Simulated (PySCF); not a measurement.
# C5H11NO: a tour of settings

Aim: see how C5H11NO (`CN(C)CCC=O`) answers to the choice of functional, basis, grid and SCF options, and what happens with inputs that are wrong on purpose.

Computed with PySCF 2.14.0, with density-fitted response routines of our own, on a single molecule, in the gas phase or a continuum. Atoms count from 0, in the outputs and in this text.

### 1 Starting geometry

18 atoms, charge 0, multiplicity 1; geometry from: GFN2-xTB.

Bonds of the start (Å): C0–N1 1.45, N1–C2 1.45, N1–C3 1.45, C3–C4 1.53, C4–C5 1.50, C5–O6 1.20, C0–H7 1.09, C0–H8 1.09, C0–H9 1.10, C2–H10 1.09, C2–H11 1.09, C2–H12 1.10, C3–H13 1.11, C3–H14 1.09, C4–H15 1.09, C4–H16 1.09, C5–H17 1.11.

### 2 NMR shieldings: PBE0/pcSseg-1

Job settings and geometry (Å):

```
{"job": {"kind": "nmr", "xc": "PBE0", "basis": "pcSseg-1"}, "charge": 0, "multiplicity": 1}
C     -2.110561    -0.682659    -0.142364
N     -0.824760    -0.053858    -0.361368
C     -0.773213     1.252719     0.256542
C      0.273284    -0.905519     0.053835
C      1.598522    -0.447959    -0.562197
C      2.250421     0.691124     0.162449
O      2.875580     1.577945    -0.348782
H     -2.891338    -0.029595    -0.528790
H     -2.150404    -1.625780    -0.685185
H     -2.314650    -0.879639     0.921973
H     -1.587149     1.861699    -0.133289
H      0.167789     1.738980     0.005643
H     -0.864182     1.206174     1.354066
H      0.372809    -0.949020     1.154916
H      0.056626    -1.915163    -0.303190
H      1.453419    -0.185767    -1.610888
H      2.310274    -1.277654    -0.511542
H      2.148775     0.630289     1.266515
```

Method: GIAO PBE0/pcSseg-1 NMR shielding, non-relativistic, gas phase.

Command:

```
> OMP_NUM_THREADS=1 python probes_run.py task.json out
```

This one command runs all jobs of the session in turn.

Output:

```text
coarse grid: 14400 points
cycle   1  E = -326.4985479062  dE =  8.304e-01  |g| = 7.783e-01  |ddm| = 3.568e+00
cycle   2  E = -326.1366642110  dE =  3.619e-01  |g| = 1.572e+00  |ddm| = 2.198e+00
cycle   3  E = -326.6194645340  dE = -4.828e-01  |g| = 1.471e-01  |ddm| = 1.674e+00
cycle   4  E = -326.6239193601  dE = -4.455e-03  |g| = 6.399e-02  |ddm| = 1.815e-01
cycle   5  E = -326.6248417623  dE = -9.224e-04  |g| = 1.509e-02  |ddm| = 6.505e-02
cycle   6  E = -326.6248824967  dE = -4.073e-05  |g| = 5.710e-03  |ddm| = 1.453e-02
cycle   7  E = -326.6248886507  dE = -6.154e-06  |g| = 1.119e-03  |ddm| = 4.787e-03
final grid: 137336 points
cycle   8  E = -326.6759365874  dE = -2.956e-05  |g| = 1.307e-02  |ddm| = 2.926e-02
cycle   9  E = -326.6758612194  dE =  7.537e-05  |g| = 2.375e-02  |ddm| = 2.652e-02
cycle  10  E = -326.6759709760  dE = -1.098e-04  |g| = 2.861e-03  |ddm| = 1.819e-02
cycle  11  E = -326.6759726974  dE = -1.721e-06  |g| = 2.272e-04  |ddm| = 2.212e-03
cycle  12  E = -326.6759727061  dE = -8.695e-09  |g| = 1.425e-04  |ddm| = 3.678e-04
cycle  13  E = -326.6759727101  dE = -4.057e-09  |g| = 2.804e-05  |ddm| = 1.238e-04
cycle  14  E = -326.6759727103  dE = -1.593e-10  |g| = 7.740e-06  |ddm| = 3.436e-05
converged SCF energy = -326.6759727103

GIAO shielding tensors (ppm)
atom      isotropic    diamagn.    paramagn.     s11        s22        s33       span
  0 C      137.527     246.488    -108.961    110.613    116.673    185.295     74.682
  1 N      218.414     323.018    -104.605    186.929    213.660    254.652     67.723
  2 C      142.316     249.994    -107.678    111.866    132.910    182.172     70.306
  3 C      130.921     249.887    -118.966    106.817    115.442    170.505     63.688
  4 C      137.419     250.522    -113.103    121.152    133.020    158.084     36.932
  5 C      -24.328     249.769    -274.097   -120.330    -35.585     82.932    203.262
  6 O     -366.198     395.299    -761.497   -995.028   -446.328    342.761   1337.789
  7 H       29.285      29.854      -0.569     25.132     26.582     36.141     11.009
  8 H       29.201      30.219      -1.019     24.980     26.842     35.780     10.800
  9 H       29.730      29.948      -0.218     26.501     27.132     35.556      9.055
 10 H       29.462      31.274      -1.812     25.269     26.887     36.230     10.962
 11 H       29.145      32.646      -3.500     23.737     28.945     34.753     11.015
 12 H       30.281      31.685      -1.403     27.232     27.721     35.891      8.659
 13 H       29.192      32.645      -3.453     25.912     27.887     33.778      7.866
 14 H       29.015      32.841      -3.826     24.087     28.683     34.274     10.187
 15 H       29.167      31.172      -2.006     26.002     28.716     32.781      6.779
 16 H       29.428      29.185       0.243     25.645     27.598     35.041      9.396
 17 H       21.699      29.321      -7.622     18.734     21.021     25.343      6.609
```

Run time: 28 s. Hardware: 1 thread of Arm Neoverse V1, shared host; peak memory 0.78 GiB.

Shifts follow as δ = σ(reference) − σ, with reference shieldings (ppm) from runs at the same level and on the same kind of geometry: ¹H TMS 31.72, ¹³C TMS 186.9, ¹⁵N NH3 267.7, ¹⁷O H2O 336.1. The references are single molecules in the gas phase, so shifts against H2O, NH3, PH3, H3PO4 or CFCl3 are not on the usual liquid scales and can be off by tens of ppm. Atoms listed in one row are averaged.

```csv
atoms,environment,σ (ppm),δ (ppm),δ scaled to CDCl3
C5,aldehyde carbonyl carbon,-24.3,211.3,204.3
C3,sp3 CH2 bonded to N,130.9,56.0,52.7
C4,sp3 CH2 α to a carbonyl,137.4,49.5,46.4
"C0, C2",methyl carbon bonded to N,139.9,47.0,44.0
H17,hydrogen on an aldehyde carbonyl carbon,21.70,10.02,9.55
"H13, H14",hydrogen on an sp3 CH2 bonded to N,29.10,2.61,2.57
"H15, H16",hydrogen on an sp3 CH2 α to a carbonyl,29.30,2.42,2.39
"H7, H8, H9, H10, H11, H12",hydrogen on a methyl carbon bonded to N,29.52,2.20,2.18
N1,amine nitrogen,218.4,49.3,–
O6,aldehyde oxygen,-366.2,702.3,–
```

The scaled column applies a straight-line fit of computed shieldings to shifts measured in CDCl3 (root-mean-square error 0.16 ppm for H, 1.9 ppm for C).

Charges from the same density, by scheme (e):

```csv
atoms,Mulliken,IAO,Hirshfeld,ESP fit
"C0, C2",-0.10,-0.31,-0.07,-0.50
N1,-0.59,-0.25,-0.10,-0.09
C3,-0.07,-0.15,-0.02,-0.23
C4,-0.22,-0.32,-0.08,-0.18
C5,0.20,0.27,0.13,0.48
O6,-0.35,-0.39,-0.23,-0.47
```

Mayer bond orders: C0–N1 0.98, N1–C2 0.97, N1–C3 0.97, C3–C4 1.02, C4–C5 0.99, C5–O6 2.00.

Orbitals, density, ELF and potential are computed afterwards from the orbital file.

Frontier orbitals at PBE0/pcSseg-1, with the share of their density that lies nearest to each atom:

```csv
orbital,energy (eV),lies on
HOMO,-6.42,"N1 61 %; H9, H12, H13 about 7 % each"
LUMO,-0.61,"C5 40 %; O6 31 %; H16, H17 about 8 % each"
```

ELF in a plane through or near 9 of the atoms.

Ten even steps from ' ' (0.00) to '@' (1.00):
```
                                                        
                                                        
                                                        
                                ==**--                  
            ....      ==**--..--%%@@@@--                
      ..==****++--    @@@@@@####@@@@@@==                
      --##%%%%##++..  %%@@@@%%--@@@@##                  
      --%%%%****##++  ==@@@@**..++++..  --**--          
      --**##**####++--  ..::++%%##::..##@@@@@@++        
      ..==++****--##**::  ..++--::##++%%@@@@@@**        
        ::::--==##%%**++====##==::%%--..%%%%++::        
              ..++::****##++####++**==::**--..          
              **%%##==****++++--  ::@@@@@@##..          
            ==@@@@@@##----%%@@%%....@@@@@@@@::          
            ==@@@@@@##  ::@@@@@@--  %%@@@@%%..          
              ++%%##..    %%@@@@::    ----              
                          ..--::                        
                                                        
                                                        
                                                        
```
The map spans 11.4 Å across and 9.2 Å up, centred on the molecule. Atoms in the plane (x, y in Å): C0 (2.2, -0.4), N1 (0.8, 0.0), C2 (0.6, 1.4), C4 (-1.5, -0.8), O6 (-3.1, 1.0), H8 (2.4, -1.4), H10 (1.3, 2.0), H11 (-0.4, 1.6), H16 (-2.1, -1.7).

On the surface of density 0.002 e/bohr³ the electrostatic potential runs from -1.67 V near O6 to 1.05 V near H16.

### 3 Ultraviolet spectrum: PBE0/def2-SVPD

Settings changed since step 2:

```diff
@@ -1,2 +1,2 @@
-{"job": {"kind": "nmr", "xc": "PBE0", "basis": "pcSseg-1"}, "charge": 0, "multiplicity": 1}
+{"job": {"kind": "uv", "xc": "PBE0", "basis": "def2-SVPD", "nstates": 6, "ntriplets": 2}, "charge": 0, "multiplicity": 1}
 C     -2.110561    -0.682659    -0.142364
```

With the program's defaults for keys left out, this is: TDDFT PBE0/def2-SVPD, vertical, gas phase, core orbitals frozen in the response.

Output:

```text
coarse grid: 14400 points
cycle   1  E = -326.3279201026  dE =  7.638e-01  |g| = 7.423e-01  |ddm| = 5.851e+00
cycle   2  E = -325.9576518543  dE =  3.703e-01  |g| = 1.555e+00  |ddm| = 3.044e+00
cycle   3  E = -326.4438069093  dE = -4.862e-01  |g| = 1.345e-01  |ddm| = 2.222e+00
cycle   4  E = -326.4475370513  dE = -3.730e-03  |g| = 6.250e-02  |ddm| = 2.791e-01
cycle   5  E = -326.4484407150  dE = -9.037e-04  |g| = 1.560e-02  |ddm| = 1.083e-01
cycle   6  E = -326.4484873822  dE = -4.667e-05  |g| = 5.203e-03  |ddm| = 2.710e-02
cycle   7  E = -326.4484927568  dE = -5.375e-06  |g| = 9.966e-04  |ddm| = 1.023e-02
final grid: 137336 points
cycle   8  E = -326.4984949969  dE = -4.371e-05  |g| = 1.217e-02  |ddm| = 1.646e-01
cycle   9  E = -326.4984261376  dE =  6.886e-05  |g| = 2.218e-02  |ddm| = 3.953e-02
cycle  10  E = -326.4985262269  dE = -1.001e-04  |g| = 2.714e-03  |ddm| = 2.528e-02
cycle  11  E = -326.4985278354  dE = -1.609e-06  |g| = 2.654e-04  |ddm| = 3.285e-03
cycle  12  E = -326.4985278477  dE = -1.231e-08  |g| = 1.668e-04  |ddm| = 7.977e-04
cycle  13  E = -326.4985278535  dE = -5.772e-09  |g| = 3.318e-05  |ddm| = 3.073e-04
cycle  14  E = -326.4985278537  dE = -2.433e-10  |g| = 7.878e-06  |ddm| = 8.503e-05
converged SCF energy = -326.4985278537

Static polarisability (au): isotropic 74.608, principal 66.584 70.891 86.350

Singlet excitations
state   eV       nm        f      main configurations
  1   4.2567    291.3   0.00108   H-1->L 0.82, H->L 0.17
  2   4.7071    263.4   0.01257   H->L 0.83, H-1->L 0.16
  3   6.0837    203.8   0.02718   H->L+1 0.95
  4   6.6513    186.4   0.02507   H->L+2 0.86, H->L+3 0.10
  5   6.7449    183.8   0.03374   H->L+3 0.86, H->L+2 0.09
  6   6.9978    177.2   0.02876   H->L+4 0.96

Triplet excitations (Tamm-Dancoff, eV): 3.6434 4.6056
```

Run time: 41 s. Hardware: 1 thread of Arm Neoverse V1, shared host; peak memory 0.89 GiB.

The orbitals next to the gap, with their largest atomic shares:

```csv
orbital,eV,atoms
HOMO−3,-10.34,"C2 20 %, N1 16 %, C3 13 %"
HOMO−2,-9.92,"O6 23 %, C4 12 %, N1 12 %"
HOMO−1,-7.47,"O6 59 %, C5 16 %, C4 10 %"
HOMO,-6.50,"N1 56 %, C0 8 %, C2 8 %"
LUMO,-0.80,"C5 40 %, O6 33 %, C4 8 %"
LUMO+1,0.68,"C0 16 %, C3 11 %, H14 8 %"
LUMO+2,1.19,"H16 17 %, C4 11 %, C0 11 %"
```

With each of the 6 states as a Gaussian band of 0.4 eV half-width at 1/e, the curve within the window shown has maxima at 264 nm (ε 520), 183 nm (ε 3,200) L/(mol cm). Beyond the last state computed it falls off for lack of states. The curve at chosen wavelengths:

```
 nm  ε (L/mol/cm)
170           940
177          2508
184          3177
190          2560
197          1735
204          1326
211           885
217           481
224           178
231            78
238           113
244           213
251           363
258           484
265           521
271           481
278           383
285           273
292           180
298           121
305            74
312            45
319            26
325            17
332             9
339             5
```

Leading natural transition orbitals of singlet state 5: the hole lies on N1 60 %; H9, H12, H13 about 7 % each; the particle on H17 30 %; H12, H13 about 11 % each; H8 8 %.

Leading natural transition orbitals of singlet state 1: the hole lies on O6 62 %; H17 12 %; C4 9 %; the particle on C5 42 %; O6 31 %; H17 10 %.

Further results of this job:

```csv
property,computed
dipole moment (D),3.35
polarisability (Å³),11.06
HOMO–LUMO gap (eV),5.70
−ε(HOMO) (eV),6.50
```

### 4 Shielding tensors: OLYP/pcSseg-1

Settings changed since step 3:

```diff
@@ -1,4 +1,4 @@
-{"job": {"kind": "uv", "xc": "PBE0", "basis": "def2-SVPD", "nstates": 6, "ntriplets": 2}, "charge": 0, "multiplicity": 1}
+{"job": {"kind": "nmr", "xc": "OLYP", "basis": "pcSseg-1", "pop": false, "scf": {"max_cycle": 67}}, "charge": 0, "multiplicity": 1}
 C     -2.110561    -0.682659    -0.142364
-N     -0.824760    -0.053858    -0.361368
+N      1.746842     1.203744    -0.799376
 C     -0.773213     1.252719     0.256542
```

With the program's defaults for keys left out, this is: GIAO OLYP/pcSseg-1 NMR shielding, non-relativistic, gas phase.

Output:

```text
final grid: 137336 points
cycle   1  E = -326.1776909080  dE =  1.495e+00  |g| = 7.335e-01  |ddm| = 3.945e+00
cycle   2  E = -325.4428216480  dE =  7.349e-01  |g| = 1.658e+00  |ddm| = 3.307e+00
cycle   3  E = -325.8795641051  dE = -4.367e-01  |g| = 1.070e+00  |ddm| = 3.719e+00
cycle   4  E = -326.2208726862  dE = -3.413e-01  |g| = 5.135e-01  |ddm| = 3.282e+00
cycle   5  E = -326.0858139952  dE =  1.351e-01  |g| = 6.964e-01  |ddm| = 3.113e+00
cycle   6  E = -326.3124804052  dE = -2.267e-01  |g| = 1.567e-01  |ddm| = 2.430e+00
cycle   7  E = -325.9745749510  dE =  3.379e-01  |g| = 8.674e-01  |ddm| = 3.077e+00
cycle   8  E = -326.3064462009  dE = -3.319e-01  |g| = 1.910e-01  |ddm| = 2.788e+00
cycle   9  E = -326.3161845509  dE = -9.738e-03  |g| = 1.197e-01  |ddm| = 4.364e-01
cycle  10  E = -326.3153691769  dE =  8.154e-04  |g| = 1.229e-01  |ddm| = 4.423e-01
[... 47 cycles left out ...]
cycle  58  E = -326.2657560140  dE =  4.444e-02  |g| = 3.795e-01  |ddm| = 2.031e+00
cycle  59  E = -326.3066864312  dE = -4.093e-02  |g| = 1.873e-01  |ddm| = 5.952e-01
cycle  60  E = -326.3180958342  dE = -1.141e-02  |g| = 8.725e-02  |ddm| = 4.727e-01
cycle  61  E = -326.2945958476  dE =  2.350e-02  |g| = 2.311e-01  |ddm| = 1.764e+00
cycle  62  E = -325.9799636347  dE =  3.146e-01  |g| = 7.651e-01  |ddm| = 3.281e+00
cycle  63  E = -326.3205876507  dE = -3.406e-01  |g| = 4.977e-02  |ddm| = 3.147e+00
cycle  64  E = -326.2824696730  dE =  3.812e-02  |g| = 3.034e-01  |ddm| = 1.484e+00
cycle  65  E = -326.1844144204  dE =  9.806e-02  |g| = 5.601e-01  |ddm| = 3.183e+00
cycle  66  E = -326.1808832022  dE =  3.531e-03  |g| = 5.674e-01  |ddm| = 2.590e-02
cycle  67  E = -326.2785728283  dE = -9.769e-02  |g| = 3.146e-01  |ddm| = 3.211e+00
SCF not converged, last energy = -326.2785728283
```

Wall time 1.8 min (1 thread of Arm Neoverse V1, shared host); peak memory 0.51 GiB.

**What went wrong.** After 67 cycles the gradient is still 3.1e-01, on a distorted geometry. Numbers printed on the way are no properties of the molecule.

### 5 TDDFT and polarisability: PBE0/6-31G-J

Settings changed since step 4:

```diff
@@ -1,4 +1,4 @@
-{"job": {"kind": "nmr", "xc": "OLYP", "basis": "pcSseg-1", "pop": false, "scf": {"max_cycle": 67}}, "charge": 0, "multiplicity": 1}
+{"job": {"kind": "uv", "xc": "PBE0", "basis": "6-31G-J", "nstates": 1, "ntriplets": 2, "tda": false}, "charge": 0, "multiplicity": 1}
 C     -2.110561    -0.682659    -0.142364
-N      1.746842     1.203744    -0.799376
+N     -0.824760    -0.053858    -0.361368
 C     -0.773213     1.252719     0.256542
```

Method: TDDFT PBE0/6-31G-J, vertical, gas phase, core orbitals frozen in the response.

Output:

```text
coarse grid: 14400 points
cycle   1  E = -326.5865680355  dE =  9.250e-01  |g| = 7.934e-01  |ddm| = 3.717e+00
cycle   2  E = -326.1384409999  dE =  4.481e-01  |g| = 1.706e+00  |ddm| = 2.976e+00
cycle   3  E = -326.7211252860  dE = -5.827e-01  |g| = 1.334e-01  |ddm| = 2.252e+00
cycle   4  E = -326.7248583516  dE = -3.733e-03  |g| = 6.654e-02  |ddm| = 2.278e-01
cycle   5  E = -326.7258353984  dE = -9.770e-04  |g| = 1.518e-02  |ddm| = 8.107e-02
cycle   6  E = -326.7258801664  dE = -4.477e-05  |g| = 4.830e-03  |ddm| = 1.617e-02
cycle   7  E = -326.7258848414  dE = -4.675e-06  |g| = 9.974e-04  |ddm| = 6.159e-03
final grid: 137336 points
cycle   8  E = -326.6644260267  dE = -1.040e-04  |g| = 1.247e-02  |ddm| = 3.275e-02
cycle   9  E = -326.6643653322  dE =  6.069e-05  |g| = 2.119e-02  |ddm| = 3.077e-02
cycle  10  E = -326.6644554092  dE = -9.008e-05  |g| = 3.534e-03  |ddm| = 2.235e-02
cycle  11  E = -326.6644578835  dE = -2.474e-06  |g| = 4.738e-04  |ddm| = 3.516e-03
cycle  12  E = -326.6644579371  dE = -5.363e-08  |g| = 1.791e-04  |ddm| = 7.790e-04
cycle  13  E = -326.6644579440  dE = -6.871e-09  |g| = 2.489e-05  |ddm| = 1.922e-04
cycle  14  E = -326.6644579441  dE = -1.353e-10  |g| = 8.364e-06  |ddm| = 4.092e-05
converged SCF energy = -326.6644579441

Static polarisability (au): isotropic 61.275, principal 54.088 58.233 71.504

Singlet excitations
state   eV       nm        f      main configurations
  1   4.1848    296.3   0.00126   H-1->L 0.81, H->L 0.18

Triplet excitations (Tamm-Dancoff, eV): 3.5439 4.4893
```

It took 12 s on 1 thread of Arm Neoverse V1, shared host; peak memory 0.7 GiB.

Key values: HOMO -6.09 eV, LUMO -0.51 eV; lowest singlet 4.18 eV.

(Part 1 of 2 ends here.)
